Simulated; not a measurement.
# CH5BFN: molecular dynamics, part 2 of 2

The plan is to follow the molecule's vibrations and see whether its bonds hold. The start is relaxed first. Runs: 166 steps of 0.5 fs under a Langevin thermostat at 1000 K; 166 steps of 0.5 fs at constant energy, with velocities drawn for 1500 K; 166 steps of 1 fs under a Langevin thermostat at 2000 K. SMILES of the start: CB(N)F.

RKS B3LYP/6-31G*.

### 10 What the atoms did

The trajectory, every 7 steps (energies from step 0):

| time (fs) | T (K) | potential energy change (meV/atom) | total energy change (meV/atom) |
| --- | --- | --- | --- |
| 0.0 | 1500 | 0.0 | 0.00 |
| 3.5 | 1321 | 18.1 | 0.12 |
| 7.0 | 864 | 64.3 | 0.41 |
| 10.5 | 600 | 90.7 | 0.25 |
| 14.0 | 675 | 83.1 | 0.17 |
| 17.5 | 1168 | 33.1 | -0.23 |
| 21.0 | 1016 | 48.8 | 0.19 |
| 24.5 | 1062 | 44.4 | 0.32 |
| 28.0 | 1478 | 2.0 | -0.26 |
| 31.5 | 1304 | 19.6 | -0.08 |
| 35.0 | 1240 | 26.4 | 0.24 |
| 38.5 | 1517 | -1.9 | -0.14 |
| 42.0 | 1177 | 32.2 | -0.30 |
| 45.5 | 507 | 100.0 | 0.20 |
| 49.0 | 873 | 62.9 | -0.16 |
| 52.5 | 1057 | 44.5 | -0.05 |
| 56.0 | 850 | 65.5 | 0.20 |
| 59.5 | 1311 | 18.7 | -0.38 |
| 63.0 | 1378 | 12.3 | 0.04 |
| 66.5 | 983 | 52.3 | 0.30 |
| 70.0 | 1110 | 39.0 | -0.22 |
| 73.5 | 1279 | 22.5 | 0.32 |
| 77.0 | 1303 | 19.9 | 0.09 |
| 80.5 | 862 | 64.2 | 0.03 |
| 83.0 | 619 | 88.5 | -0.03 |

time (fs), T (K) and a bar:
```
      0.0       1500 ###########################
      3.5       1321 ######################
      7.0        864 #########
     11.0        572 #
     14.5        716 #####
     18.0       1145 #################
     21.5       1046 ##############
     25.5       1135 #################
     29.0       1282 #####################
     32.5       1314 ######################
     36.0       1408 #########################
     39.5       1327 ######################
     43.5        788 #######
     47.0        548 
     50.5        895 ##########
     54.0       1137 #################
     57.5        763 ######
     61.5       1209 ###################
     65.0       1514 ############################
     68.5        767 ######
     72.0       1128 #################
     76.0       1591 ##############################
     79.5        828 ########
     83.0        619 ##
```

### 11 Frames from the trajectory

Positions (Å) and forces (eV/Å):

```xyz
9
time_fs=10.5 T=600 dE=0.8163
B    -0.063    0.177    0.126   -1.477   -0.387   -1.533
N     0.004    0.376    1.498   -1.655   -0.690    3.102
H    -0.934    0.257    2.027    2.288    0.398   -1.101
H     0.799    0.315    2.163   -0.595    0.025   -1.098
F     1.063    0.169   -0.606   -0.154   -0.157   -0.042
C    -1.589    0.419   -0.577    0.618    2.174    1.594
H    -1.884    0.998    0.358   -0.032    0.411   -1.248
H    -1.286    1.215   -1.373   -1.215   -1.329    0.989
H    -2.638   -0.038   -0.707    2.221   -0.444   -0.662
9
time_fs=21.0 T=1016 dE=0.4394
B    -0.148    0.115    0.073    2.902    2.388    2.270
N     0.003    0.366    1.528   -1.840   -1.260    0.028
H    -0.915    0.212    2.082    2.326    0.544   -0.964
H     0.857    0.412    2.134   -1.120   -0.356   -1.103
F     1.078    0.183   -0.613   -2.011   -0.712    0.479
C    -1.555    0.477   -0.505   -0.872   -0.040   -3.870
H    -1.963    1.338    0.065   -0.425   -1.081    0.150
H    -1.413    1.009   -1.560    0.129   -1.123    1.805
H    -2.275   -0.390   -0.827    0.911    1.641    1.206
9
time_fs=31.0 T=1255 dE=0.2219
B    -0.080    0.243    0.151   -3.041    2.116   -2.911
N    -0.032    0.292    1.479    2.119   -0.251    5.077
H    -0.732    0.372    2.260    1.017   -0.076   -1.669
H     0.963    0.278    1.798   -1.207   -0.141    0.416
F     1.012    0.166   -0.600    0.847   -0.435   -0.205
C    -1.500    0.527   -0.532    1.077   -2.959   -3.146
H    -2.281    1.103   -0.118   -0.454    1.367    0.748
H    -1.377    0.733   -1.701   -0.512   -0.406    2.422
H    -1.943   -0.521   -0.420    0.155    0.786   -0.733
9
time_fs=41.5 T=1235 dE=0.2374
B    -0.150    0.535    0.121    3.680   -3.529    1.852
N     0.042    0.193    1.555   -0.296    1.353   -1.611
H    -0.640    0.580    2.186   -0.062   -0.117    0.584
H     0.958   -0.005    1.990   -0.783    0.409   -0.614
F     0.962    0.130   -0.590   -0.318    0.987    0.061
C    -1.467    0.461   -0.606   -0.345   -0.552   -3.202
H    -2.164    1.129   -0.223   -1.906    1.210    0.615
H    -1.457    0.538   -1.783    0.260    0.105    2.301
H    -1.783   -0.570   -0.391   -0.229    0.134    0.015
9
time_fs=52.0 T=997 dE=0.4559
B    -0.050    0.553    0.183   -3.058   -2.507    0.254
N     0.066    0.196    1.574    1.141    0.384   -1.837
H    -0.495    0.571    2.265   -1.792    0.873    1.524
H     0.932   -0.103    1.997    0.417    0.005   -0.355
F     0.921    0.135   -0.586    2.024    0.207   -0.935
C    -1.526    0.443   -0.670    4.252    0.007   -1.877
H    -2.281    1.075   -0.433   -2.572    2.160    0.976
H    -1.342    0.569   -1.835   -0.216   -0.410    2.332
H    -1.838   -0.562   -0.451   -0.196   -0.719   -0.081
9
time_fs=62.0 T=1186 dE=0.2895
B    -0.138    0.346    0.221   -0.963    0.813   -2.276
N     0.077    0.279    1.587    1.537   -0.402   -2.930
H    -0.538    0.441    2.292   -1.943    0.405    2.427
H     0.999   -0.024    1.775    0.973   -0.176    1.062
F     0.956    0.160   -0.612   -0.671   -0.057    1.074
C    -1.522    0.498   -0.648    5.871   -2.011   -2.198
H    -2.358    1.010   -0.513   -3.370    3.309    1.072
H    -1.151    0.564   -1.754   -0.828    0.302    1.766
H    -1.893   -0.482   -0.608   -0.605   -2.183    0.002
9
time_fs=72.5 T=1111 dE=0.3560
B    -0.235    0.191    0.152    4.948    1.591    1.753
N     0.105    0.350    1.580   -2.554   -0.296   -2.927
H    -0.566    0.230    2.291   -1.372    0.055    0.791
H     0.968    0.182    1.986    2.394   -0.406    0.172
F     0.968    0.178   -0.601   -1.560   -0.563    0.760
C    -1.502    0.476   -0.625    3.307   -0.106   -3.356
H    -2.030    1.255   -0.278   -2.646    2.475    1.751
H    -1.127    0.862   -1.659   -0.497   -0.796    1.500
H    -1.988   -0.410   -0.818   -2.020   -1.954   -0.443
9
time_fs=83.0 T=619 dE=0.7965
B    -0.054    0.158    0.189   -5.989    0.127   -1.744
N     0.060    0.374    1.524   -1.903   -0.386    1.050
H    -0.718    0.148    2.147    0.765    0.338    0.044
H     0.979    0.393    1.841    1.663   -0.069    1.504
F     0.945    0.171   -0.573    4.229   -0.231   -2.418
C    -1.532    0.441   -0.646    4.407    1.536   -0.221
H    -1.906    1.072    0.089   -1.015    2.169    1.356
H    -1.213    1.102   -1.544   -0.526   -0.963    1.321
H    -2.400   -0.038   -0.909   -1.631   -2.522   -0.892
```

On run 2: The temperature starts at 1500 K and averages 1034 K in the second half, where it ranges from 489 to 1675 K. The total energy strays from its start by at most 0.57 meV/atom, 0.5 % of the mean kinetic energy, which is good for a step of 0.5 fs. The bonding pattern survives the run.

### 12 Run 3

166 steps of 1 fs under a Langevin thermostat at 2000 K, from the relaxed start.

Contents of input.yaml:

```yaml
crystal:
  periodic: [false, false, false]
  atoms:
    - { symbol: B, position_ang: [-0.069612, 0.177646, 0.097953] }
    - { symbol: "N", position_ang: [0.032554, -0.168094, 1.454383] }
    - { symbol: H, position_ang: [-0.731271, -0.560243, 1.983729] }
    - { symbol: H, position_ang: [0.883681, -0.040756, 1.984797] }
    - { symbol: F, position_ang: [1.031334, 0.695393, -0.49188] }
    - { symbol: C, position_ang: [-1.382664, -9.7e-05, -0.7564] }
    - { symbol: H, position_ang: [-2.205714, -0.470271, -0.207127] }
    - { symbol: H, position_ang: [-1.736996, 0.972925, -1.12179] }
    - { symbol: H, position_ang: [-1.183314, -0.606504, -1.649364] }
basis:
  gaussian: { orbitals: "6-31G*" }
hamiltonian:
  xc: b3lyp
md:
  timestep: 1.0
  n_steps: 166
  ensemble: nvt_langevin
  temperature: 2000.0
  initial_velocities: maxwell_boltzmann
  seed: 516629
  friction: 0.01
```

Command:

```console
> dft run input.yaml --threads 1 --pin off --max-ram 2048MiB --backend cpu --events-out ev --progress --plain --runs-dir out
```

Standard output, shortened:

```text
Warning: RAYON_NUM_THREADS=1 ignored (pool sized by the plan → 1); use --threads N
[...]
Functional definition: B3LYP
[...]
794 factors; integrals over basis functions are off by at most 3.7e-4 eV
[...]
mean field -6004.93091595 eV, -220.6771408728 hartree, gradient 2.2e-5 eV, S^2 0.000000; 0 other end points of the search recorded, 0 dependent functions left out
[...]
reference -6004.93108787 eV, -220.6771471907 hartree; 16, 16 occupied and 54, 54 virtual orbitals, 794 factors
md step     0: t =     0.00 fs  T =  1777.8 K  F+E_penalty+E_count = -6004.93091595 eV  E_kin = 2.068160 eV  (23 SCF iters)
[...]
md step    20: t =    20.00 fs  T =   969.1 K  F+E_penalty+E_count = -6003.15244116 eV  E_kin = 1.127352 eV  (24 SCF iters)
[...]
md step    40: t =    40.00 fs  T =  1006.1 K  F+E_penalty+E_count = -6003.44678160 eV  E_kin = 1.170437 eV  (24 SCF iters)
[...]
md step    60: t =    60.00 fs  T =  1166.0 K  F+E_penalty+E_count = -6003.86059620 eV  E_kin = 1.356484 eV  (24 SCF iters)
[...]
md step    80: t =    80.00 fs  T =  1542.4 K  F+E_penalty+E_count = -6003.71560570 eV  E_kin = 1.794314 eV  (25 SCF iters)
md step    81: t =    81.00 fs  T =  1672.9 K  F+E_penalty+E_count = -6003.73770035 eV  E_kin = 1.946179 eV  (24 SCF iters)
md step    82: t =    82.00 fs  T =  1730.4 K  F+E_penalty+E_count = -6003.82096805 eV  E_kin = 2.013037 eV  (24 SCF iters)
```

### 13 The log goes on: dynamics from the start

Output, continued, shortened:

```text
md step    83: t =    83.00 fs  T =  1841.0 K  F+E_penalty+E_count = -6003.87775647 eV  E_kin = 2.141715 eV  (23 SCF iters)
[...]
md step   104: t =   104.00 fs  T =  1150.2 K  F+E_penalty+E_count = -6003.14530931 eV  E_kin = 1.338120 eV  (25 SCF iters)
[...]
md step   125: t =   125.00 fs  T =  2153.5 K  F+E_penalty+E_count = -6004.09217621 eV  E_kin = 2.505299 eV  (23 SCF iters)
[...]
md step   146: t =   146.00 fs  T =  1831.6 K  F+E_penalty+E_count = -6003.29599211 eV  E_kin = 2.130818 eV  (24 SCF iters)
[...]
md step   165: t =   165.00 fs  T =  1939.3 K  F+E_penalty+E_count = -6003.20110711 eV  E_kin = 2.256011 eV  (23 SCF iters)
[...]
md step   166: t =   166.00 fs  T =  1700.1 K  F+E_penalty+E_count = -6003.04712856 eV  E_kin = 1.977820 eV  (24 SCF iters)
Total energy: -6003.04729879 eV, -220.6079192190 hartree
Atom 0 at     0.491061     1.023752     1.030517 Å, force     2.401814     0.259387    -2.224661 eV/Å
Atom 1 at     0.818506     0.015669     1.965211 Å, force    -2.188565     1.482075     0.559014 eV/Å
Atom 2 at    -0.104760    -0.393759     2.072359 Å, force     0.037054    -0.318572     0.534894 eV/Å
Atom 3 at     1.385557    -0.762729     1.903895 Å, force     2.504456    -1.264998    -0.139653 eV/Å
Atom 4 at     1.389489     1.970405     0.422889 Å, force    -1.624653    -2.039385     1.700249 eV/Å
Atom 5 at    -0.921414     0.964572     0.433974 Å, force    -2.662856     3.587662    -0.669934 eV/Å
Atom 6 at    -1.473492     1.681390     1.102270 Å, force     0.624861     1.026159    -0.293636 eV/Å
Atom 7 at    -0.917691     1.564544    -0.585519 Å, force    -0.514708    -1.676700     1.756537 eV/Å
Atom 8 at    -1.794178     0.300119     0.663139 Å, force     1.422597    -1.055628    -1.222809 eV/Å
Dipole moment:    -0.324536    -0.425693     0.114114 e Å
```

It took 6.6 min on 1 thread of Arm Neoverse V1, shared host; peak memory 0.13 GiB.

### 14 What the atoms did

The trajectory, every 7 steps (energies from step 0):

| time (fs) | T (K) | potential energy change (meV/atom) |
| --- | --- | --- |
| 0.0 | 1778 | 0.0 |
| 7.0 | 1281 | 143.0 |
| 14.0 | 686 | 228.2 |
| 21.0 | 1223 | 180.8 |
| 28.0 | 1719 | 104.3 |
| 35.0 | 1105 | 153.0 |
| 42.0 | 1039 | 149.7 |
| 49.0 | 1023 | 158.4 |
| 56.0 | 837 | 166.4 |
| 63.0 | 1254 | 121.0 |
| 70.0 | 1216 | 118.4 |
| 77.0 | 1433 | 116.9 |
| 84.0 | 1818 | 120.1 |
| 91.0 | 1221 | 148.4 |
| 98.0 | 890 | 205.4 |
| 105.0 | 1231 | 189.0 |
| 112.0 | 2167 | 123.1 |
| 119.0 | 1938 | 152.9 |
| 126.0 | 2267 | 80.3 |
| 133.0 | 1577 | 174.6 |
| 140.0 | 1068 | 236.2 |
| 147.0 | 2006 | 151.3 |
| 154.0 | 2643 | 103.4 |
| 161.0 | 2101 | 194.8 |
| 166.0 | 1700 | 209.3 |

time (fs), T (K) and a bar:
```
      0.0       1778 #################
      7.0       1281 #########
     14.0        686 
     22.0       1324 ##########
     29.0       1632 ###############
     36.0       1248 #########
     43.0       1089 ######
     51.0        962 ####
     58.0        896 ###
     65.0       1334 ##########
     72.0       1303 ##########
     79.0       1603 ##############
     87.0       1668 ################
     94.0       1243 #########
    101.0       1099 #######
    108.0       1522 #############
    115.0       2144 #######################
    123.0       1823 ##################
    130.0       1850 ##################
    137.0       1407 ###########
    144.0       1170 ########
    152.0       2583 ##############################
    159.0       2192 ########################
    166.0       1700 ################
```

Maxima of the velocity power spectrum (cm⁻¹, relative height; resolution about 400 cm⁻¹): 450 (100), 900 (51), 1410 (26).

### 15 Positions and forces

Extended XYZ, with forces in eV/Å:

```xyz
9
time_fs=21.0 T=1223 dE=1.6276
B    -0.040    0.392    0.183   -3.447   -4.146    1.177
N     0.150   -0.234    1.562   -0.628    0.005   -0.775
H    -0.304   -1.138    1.914    0.330    2.246   -1.084
H     0.827    0.080    2.267   -0.050   -0.149   -0.815
F     0.945    0.613   -0.623    2.612    1.603   -0.256
C    -1.379    0.195   -0.916    1.032    1.090    2.065
H    -2.396   -0.148   -0.572    1.003    0.636   -0.370
H    -1.348    1.159   -1.494   -0.695   -0.729    0.439
H    -0.925   -0.524   -1.584   -0.158   -0.557   -0.382
9
time_fs=42.0 T=1039 dE=1.3474
B    -0.057    0.011    0.062   -0.954    2.109    1.440
N     0.294   -0.019    1.444    1.618   -1.953    0.280
H    -0.086   -0.455    2.267   -0.716   -0.398   -0.115
H     1.325   -0.247    1.411   -1.281    0.891    0.639
F     0.959    0.714   -0.452    1.583   -0.233   -2.186
C    -1.391    0.197   -0.786    0.483    1.471    2.260
H    -2.274    0.467   -0.112    0.815   -0.917   -1.156
H    -1.023    1.153   -1.208   -0.792   -0.263   -0.423
H    -1.518   -0.510   -1.566   -0.756   -0.706   -0.739
9
time_fs=62.0 T=1114 dE=1.1426
B     0.004    0.170    0.128    0.861    0.635   -0.858
N     0.351   -0.209    1.472    0.360    2.340    0.503
H    -0.289   -0.504    2.195   -0.376   -0.167   -0.115
H     0.934    0.626    1.849   -0.840   -2.322   -0.648
F     1.168    0.816   -0.353   -2.033   -0.514   -0.449
C    -1.481    0.128   -0.735    2.017    3.061    4.080
H    -2.175    0.335    0.148    0.395   -0.123   -1.049
H    -1.555    1.024   -1.387    0.084   -0.803   -0.043
H    -1.815   -0.766   -1.119   -0.468   -2.108   -1.421
9
time_fs=83.0 T=1841 dE=1.0532
B     0.097    0.496    0.294    1.131   -0.169   -0.274
N     0.269   -0.263    1.429   -0.455   -1.246    3.210
H    -0.657   -0.628    1.667    0.601   -0.163    0.530
H     0.910   -0.409    2.236   -0.285    0.584   -1.425
F     1.140    0.987   -0.345    0.948    1.083   -0.576
C    -1.257    0.257   -0.364   -0.809    0.283   -1.475
H    -2.053    0.262    0.435    0.080    0.518   -1.470
H    -1.375    0.779   -1.408   -0.509   -0.941    2.208
H    -1.032   -0.816   -0.508   -0.702    0.051   -0.727
9
time_fs=104.0 T=1150 dE=1.7856
B     0.257    0.603    0.391   -0.620   -0.480    0.999
N     0.307   -0.225    1.770    0.927    3.579   -3.183
H    -0.603   -0.565    2.041   -0.171   -0.270   -0.315
H     0.930   -0.956    1.541    1.014   -1.368    0.542
F     1.213    1.348   -0.300   -0.885   -1.718    2.057
C    -1.137    0.409   -0.301   -2.197    1.681   -1.754
H    -1.979    0.385    0.500    1.139   -0.316   -1.586
H    -1.497    1.104   -1.214    0.912   -0.619    2.335
H    -1.099   -0.500   -0.931   -0.118   -0.489    0.905
9
time_fs=124.0 T=1849 dE=1.0290
B     0.309    0.644    0.516   -0.680    1.598   -2.573
N     0.639    0.080    1.682    0.457   -2.678    3.789
H    -0.074   -0.568    1.995    0.415   -0.218    0.689
H     1.520    0.107    2.272   -1.676    0.134   -1.405
F     1.222    1.503    0.099    1.138    1.222   -1.398
C    -1.114    0.647   -0.224    0.276    2.195   -3.631
H    -1.888    0.639    0.455   -2.010   -0.177    1.999
H    -1.259    1.702   -0.760    0.732   -1.464    1.464
H    -1.551    0.104   -1.120    1.348   -0.611    1.067
9
time_fs=145.0 T=1431 dE=1.9770
B     0.315    0.696    0.684    2.941    4.799   -0.172
N     0.760    0.022    1.808    1.135   -0.331    2.602
H     0.595   -0.871    2.304   -0.447    1.029   -0.790
H     1.283    0.713    2.431   -0.369   -1.608   -1.317
F     1.399    1.734    0.319   -2.623   -2.405    0.592
C    -1.049    0.972    0.062    0.906   -1.398   -4.809
H    -1.892    0.906    0.620   -2.527    1.049    2.746
H    -1.203    1.678   -0.869    0.635   -1.256    2.035
H    -1.273   -0.061   -0.320    0.350    0.121   -0.888
9
time_fs=166.0 T=1700 dE=1.8838
B     0.491    1.024    1.030    2.402    0.259   -2.225
N     0.819    0.016    1.965   -2.189    1.482    0.559
H    -0.105   -0.394    2.072    0.037   -0.319    0.535
H     1.386   -0.763    1.904    2.505   -1.265   -0.140
F     1.389    1.970    0.423   -1.625   -2.039    1.700
C    -0.921    0.965    0.434   -2.663    3.588   -0.670
H    -1.474    1.681    1.102    0.625    1.026   -0.294
H    -0.918    1.565   -0.586   -0.515   -1.677    1.756
H    -1.794    0.300    0.663    1.423   -1.056   -1.223
```

On run 3: Against a set 2000 K the second half averages 1734 K with a spread of 463 K. The bonding pattern survives the run.

### 16 Results

This closing draws on all 2 parts.

```
                                 quantity                                     value
                  relaxation of the start                  14 moves, 0.604 eV lower
                            run 1: length                       166 steps of 0.5 fs
  run 1: temperature, first and last step                             889 and 514 K
          run 1: temperature, second half             mean 605 K, from 445 to 746 K
     run 1: potential energy, second half   +59 meV/atom from this run's first step
            run 1: bonds formed or broken                                         0
                            run 2: length                       166 steps of 0.5 fs
  run 2: temperature, first and last step                            1500 and 619 K
          run 2: temperature, second half           mean 1034 K, from 489 to 1675 K
     run 2: potential energy, second half   +47 meV/atom from this run's first step
run 2: largest change of the total energy                             0.57 meV/atom
            run 2: bonds formed or broken                                         0
                            run 3: length                         166 steps of 1 fs
  run 3: temperature, first and last step                           1778 and 1700 K
          run 3: temperature, second half           mean 1734 K, from 888 to 2793 K
     run 3: potential energy, second half  +160 meV/atom from this run's first step
            run 3: bonds formed or broken                                         0
```

Mean temperatures of the second halves: 605 K, 1034 K, 1734 K. No bond formed or broke in any run. A run of 166 fs with 9 atoms shows the motion but fixes no equilibrium value. The nuclei move classically, without zero-point motion, which matters most for hydrogen.
